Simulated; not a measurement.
# NbAu3: what a guessed cell relaxes into, part 2 of 2

Aim: relax a trial structure of NbAu3 and see where it ends.

DFT PBE, scalar-relativistic, plane waves, PAW. Earlier steps stand in the parts before.

## Step 4: Spin check on a coarse mesh

The input, input.yaml:

```yaml
crystal:
  lattice:
    - [-2.7460271385, 2.7460271385, 2.7460271385]
    - [2.7460271385, -2.7460271385, 2.7460271385]
    - [2.7460271385, 2.7460271385, -2.7460271385]
  atoms:
    - { symbol: Nb, position: [0.0, 0.0, 0.0], spin: 1.0 }
    - { symbol: Au, position: [0.0, 0.5, 0.5] }
    - { symbol: Au, position: [0.5, 0.0, 0.5] }
    - { symbol: Au, position: [0.5, 0.5, 0.0] }
basis:
  ecutwfc: 420
kpoints:
  mp_grid: { grid: [4, 4, 4] }
hamiltonian:
  xc: pbe
scf:
  occupations: { method: gaussian, width: 0.1 }
  lower_state_search: "off"
output:
  forces: true
  stress: true
  eigenvalues: true
  populations: true
magnetization:
  spin_polarized: true
```

Launch:

```bash
$ dft run input.yaml --threads 1 --pin off --max-ram 2560MiB --backend cpu --events-out ev --progress --plain --runs-dir out
```

The log of the run, cut to the lines that bear on the results:

```text
[...]
SCF converged after 20 iterations
Magnetization: 0.0008 μB (35.0004 up, 34.9996 down)
Absolute magnetization: 0.0008 μB (∫|ρ↑−ρ↓|, with the PAW one-centre terms)
Spin contamination: 0.0000 ħ² per cell (⟨S²⟩ above its minimum at these occupations)
Per-site moments (μB) at R_I (Å): [(0.0004492534911487508, 1.1327361946312502), (4.737726222288905e-5, 1.1327361946312502), (4.737726222303162e-5, 1.1327361946312502), (4.737726222299863e-5, 1.1327361946312502)]
Free energy (F): -43997.986505 eV
[...]
E sigma→0 (E₀):  -43997.972547 eV
Entropy (-TS):   -0.027916 eV (-6.979 meV/atom)
Fermi energy:    16.271374 eV
[...]
--- Forces (eV/Å), atoms counted from 1 ---
  atom   1  Nb    -0.00000000     0.00000000     0.00000000
  atom   2  Au    -0.00000000    -0.00000000     0.00000000
  atom   3  Au     0.00000000     0.00000000     0.00000000
  atom   4  Au     0.00000000     0.00000000    -0.00000000
[...]
--- Stress (GPa, compression-positive) ---
       -0.107156      -0.000000       0.000000
       -0.000000      -0.107156      -0.000000
       -0.000000       0.000000      -0.107156
  P = ⅓ Tr σ = -0.1072 GPa (-1.072 kbar)
--- Band table (eV; the first three rows and the last of 16) ---
[...]
--- Löwdin populations: 4 sites ---
  site symbol       q [e]    m [muB]
     0     Nb     13.2153     0.0006
     1     Au     18.7116     0.0000
     2     Au     18.7116     0.0000
     3     Au     18.7116     0.0000
  spilling = 0.009284 (of n_electrons = 70.000000)
```

It took 7.2 s on 1 thread of Arm Neoverse V2, shared host; peak memory 0.34 GiB.

By site:

```
atom  Löwdin electrons
 Nb1             13.22
 Au2             18.71
 Au3             18.71
 Au4             18.71
```

The Löwdin counts miss 0.65 of the 70 electrons, which the atomic orbitals do not span, so they are no charges.

The same cell is solved with trial moments on Nb. The largest site moment that stays is 0.00 μB and the cell's total 0.00 μB. The workflow keeps spin only above 0.25 μB on a site, so the next run goes without spin.

## Step 5: Full relaxation

The end of the coarse run is made exact in the group found at a tolerance of 0.06 Å and reduced to its primitive cell.

The input, input.yaml:

```yaml
crystal:
  lattice:
    - [-2.7460271385, 2.7460271385, 2.7460271385]
    - [2.7460271385, -2.7460271385, 2.7460271385]
    - [2.7460271385, 2.7460271385, -2.7460271385]
  atoms:
    - { symbol: Nb, position: [0.0, 0.0, 0.0] }
    - { symbol: Au, position: [0.0, 0.5, 0.5] }
    - { symbol: Au, position: [0.5, 0.0, 0.5] }
    - { symbol: Au, position: [0.5, 0.5, 0.0] }
basis:
  ecutwfc: 420
kpoints:
  mp_grid: { grid: [12, 12, 12] }
hamiltonian:
  xc: pbe
scf:
  occupations: { method: gaussian, width: 0.1 }
output:
  forces: true
  stress: true
  eigenvalues: true
relax:
  adjacent_minimum: "off"
  f_tol: 0.01
  max_steps: 80
  cell: { stress_tol: 0.05 }
```

Launch:

```bash
$ dft run input.yaml --threads 1 --pin off --max-ram 2560MiB --backend cpu --events-out ev --progress --plain --runs-dir out
```

The log of the run, cut to the lines that bear on the results:

```text
Warning: RAYON_NUM_THREADS=1 ignored (pool sized by the plan → 1); use --threads N
[...]
[... 4 set-up lines as earlier in the session ...]
[...]
Crystal: 4 atoms, lattice volume = 82.827 Å³
Basis set: ecut = 420 eV, 1601 PW (Γ), exchange–correlation on 64×64×64 points (8 copies of the dense FFT grid, shifted against one another)
Bands: 42, of which v1, the nominal top of the filled ones, is band 35 counted from 1 (34 counted from 0)
[... 1 set-up line as earlier in the session ...]
Space group: Im-3m (ITA 229), of the structure as read, at distance tolerance 4.4e-5 Å
k-points: 72 of 1728
[...]
SCF iter   1: F=—  HF=-43997.955105 eV  |F-HF|=—  |Δ(HF+E_count)|=         —  Δρ=4.70e-3  dr2=1.13e-2  ethr=1.77e-3  ⟨swp⟩=5.7  Hψ=9870  notcnv=0
[...]
--- Stress (GPa, compression-positive) ---
       -0.005826      -0.000000       0.000000
        0.000000      -0.005826      -0.000000
        0.000000      -0.000000      -0.005826
  P = ⅓ Tr σ = -0.0058 GPa (-0.058 kbar)
--- Band table (eV; the first three rows and the last of 72) ---
[...]
--- Relaxed structure (3 steps of the walk, 2 accepted, 1 SCFs on fresh bases) ---
  F+E_penalty+E_count = -43997.96122043 eV   max|allowed force component| = 3.361e-29 eV/Å   (the final SCF, on the basis selected at the relaxed cell)
  cell:  # Å, volume = 82.5024 Å³
    - [-2.7424302887664513, 2.7424302887664513, 2.7424302887664513]
    - [2.7424302887664513, -2.7424302887664513, 2.7424302887664513]
    - [2.7424302887664513, 2.7424302887664513, -2.7424302887664513]
  atoms:
    - { symbol: Nb, position: [-6.046526956546587e-47, 5.9202807893219885e-46, 7.720949806051797e-46] }
    - { symbol: Au, position: [-7.373386078612682e-36, 0.5, 0.5] }
    - { symbol: Au, position: [0.5, -3.6866930392023544e-36, 0.5] }
    - { symbol: Au, position: [0.5, 0.5, -1.1060079118241615e-35] }
```

Run time: 49 s. Hardware: 1 thread of Arm Neoverse V2, shared host; peak memory 0.47 GiB.

Step by step:

```
step  E - E(step 1) (eV/cell)  largest force component (eV/Å)  pressure (GPa)  volume (Å³)
   1                   0.0000                          0.0000           -0.47        82.83
   2                   0.0005                          0.0000            0.78        81.97
   3                  -0.0006                          0.0000           -0.01        82.50
   4                  -0.0005                          0.0000           -0.01        82.50
```

Step 1 is the start. Step 4 repeats the geometry before it on a plane-wave basis chosen anew for that cell, so its energy need not be comparable with the rows above. Step 2 was tried and not accepted.

Lengths and angles in the start's conventional setting:

|  | before | after | change |
| --- | --- | --- | --- |
| a (Å) | 5.492 | 5.485 | -0.1 % |
| b (Å) | 5.492 | 5.485 | -0.1 % |
| c (Å) | 5.492 | 5.485 | -0.1 % |
| volume (Å³/atom) | 20.71 | 20.63 | -0.4 % |
| shortest distance (Å) | 2.746 | 2.742 | -0.1 % |
| space group (0.01 Å) | Im-3m | Im-3m | same |

The run keeps the 48 symmetry operations of the start, so it could not have lowered the symmetry.

## Step 6: Variant: ecutwfc 400 eV

The input, input.yaml:

```yaml
crystal:
  lattice:
    - [-2.7424302888, 2.7424302888, 2.7424302888]
    - [2.7424302888, -2.7424302888, 2.7424302888]
    - [2.7424302888, 2.7424302888, -2.7424302888]
  atoms:
    - { symbol: Nb, position: [0.0, 0.0, 0.0] }
    - { symbol: Au, position: [0.0, 0.5, 0.5] }
    - { symbol: Au, position: [0.5, 0.0, 0.5] }
    - { symbol: Au, position: [0.5, 0.5, 0.0] }
basis:
  ecutwfc: "400 eV"
kpoints:
  mp_grid: { grid: [12, 12, 12] }
hamiltonian:
  xc: pbe
scf:
  occupations: { method: gaussian, width: 0.1 }
output:
  forces: true
  eigenvalues: true
  stress: true
```

Launch:

```bash
$ dft run input.yaml --threads 1 --pin off --max-ram 2560MiB --backend cpu --events-out ev --progress --plain --runs-dir out
```

The log of the run, cut to the lines that bear on the results:

```text
Warning: basis.ecutwfc = 400 eV is below the records' recommended 420 eV, and the density's cutoff is lower with it unless basis.ecutrho_ratio is high enough to keep the records' density cutoff: compare with a run at a higher cutoff
Warning: RAYON_NUM_THREADS=1 ignored (pool sized by the plan → 1); use --threads N
[...]
[... 4 set-up lines as earlier in the session ...]
[...]
Crystal: 4 atoms, lattice volume = 82.502 Å³
Basis set: ecut = 400 eV, 1505 PW (Γ), exchange–correlation on 64×64×64 points (8 copies of the dense FFT grid, shifted against one another)
Bands: 42, of which v1, the nominal top of the filled ones, is band 35 counted from 1 (34 counted from 0)
[... 2 set-up lines as earlier in the session ...]
k-points: 72 of 1728
[...]
SCF iter   1: F=—  HF=-43997.954146 eV  |F-HF|=—  |Δ(HF+E_count)|=         —  Δρ=4.71e-3  dr2=1.10e-2  ethr=1.77e-3  ⟨swp⟩=5.7  Hψ=9868  notcnv=0
[...]
SCF iter   6: F=-43997.959627 eV  HF=-43997.959627 eV  |F-HF|=9.13e-9  |Δ(HF+E_count)|=   3.18e-7  Δρ=7.32e-6  dr2=4.89e-8  ethr=1.43e-10  ⟨swp⟩=6.2  Hψ=13299  notcnv=0
[...]
SCF converged after 6 iterations
Free energy (F): -43997.959627 eV
[...]
E sigma→0 (E₀):  -43997.948019 eV
Entropy (-TS):   -0.023216 eV (-5.804 meV/atom)
Fermi energy:    16.342345 eV
[...]
--- Forces (eV/Å), atoms counted from 1 ---
  atom   1  Nb    -0.00000000     0.00000000     0.00000000
  atom   2  Au     0.00000000    -0.00000000    -0.00000000
  atom   3  Au     0.00000000     0.00000000    -0.00000000
  atom   4  Au     0.00000000    -0.00000000     0.00000000
[...]
--- Stress (GPa, compression-positive) ---
       -0.002167      -0.000000      -0.000000
       -0.000000      -0.002167      -0.000000
       -0.000000       0.000000      -0.002167
  P = ⅓ Tr σ = -0.0022 GPa (-0.022 kbar)
--- Band table (eV; the first three rows and the last of 72) ---
[...]
```

Wall time 8.7 s (1 thread of Arm Neoverse V2, shared host); peak memory 0.44 GiB.

```
    run     ending  energy change  pressure (GPa)  gap (eV)  force (eV/Å)  cycles   time
 step 5  converged              0             0.0      0.00          0.00       -   49 s
variant  converged  +0.4 meV/atom             0.0      0.00          0.00       6  8.7 s
```

Changing the cutoff hardly moves the energy: +0.4 meV/atom.

## Step 7: What came out

This closing draws on all 2 parts. Changes of volume or cell count from the first structure of part 1.

| quantity | value |
| --- | --- |
| symmetry at the end (tolerance 0.05 Å) | space group Im-3m (No. 229) |
| conventional cell | a = 5.485 Å, b = 5.485 Å, c = 5.485 Å, α = 90.00°, β = 90.00°, γ = 90.00° |
| volume | 20.63 Å³/atom |
| energy over the elements | +0.58 eV/atom |
| gap on the mesh | none (metal) |

In words: The space group Im-3m (No. 229) is kept, and the volume per atom shrinks by 10.4 % from the first guess. The formation energy is positive, so the separate elements lie lower. No finished test with a distortion of lower symmetry is shown, so the end may be a saddle point. Spin-orbit coupling is left out for Au. Other magnetic orders were not searched.
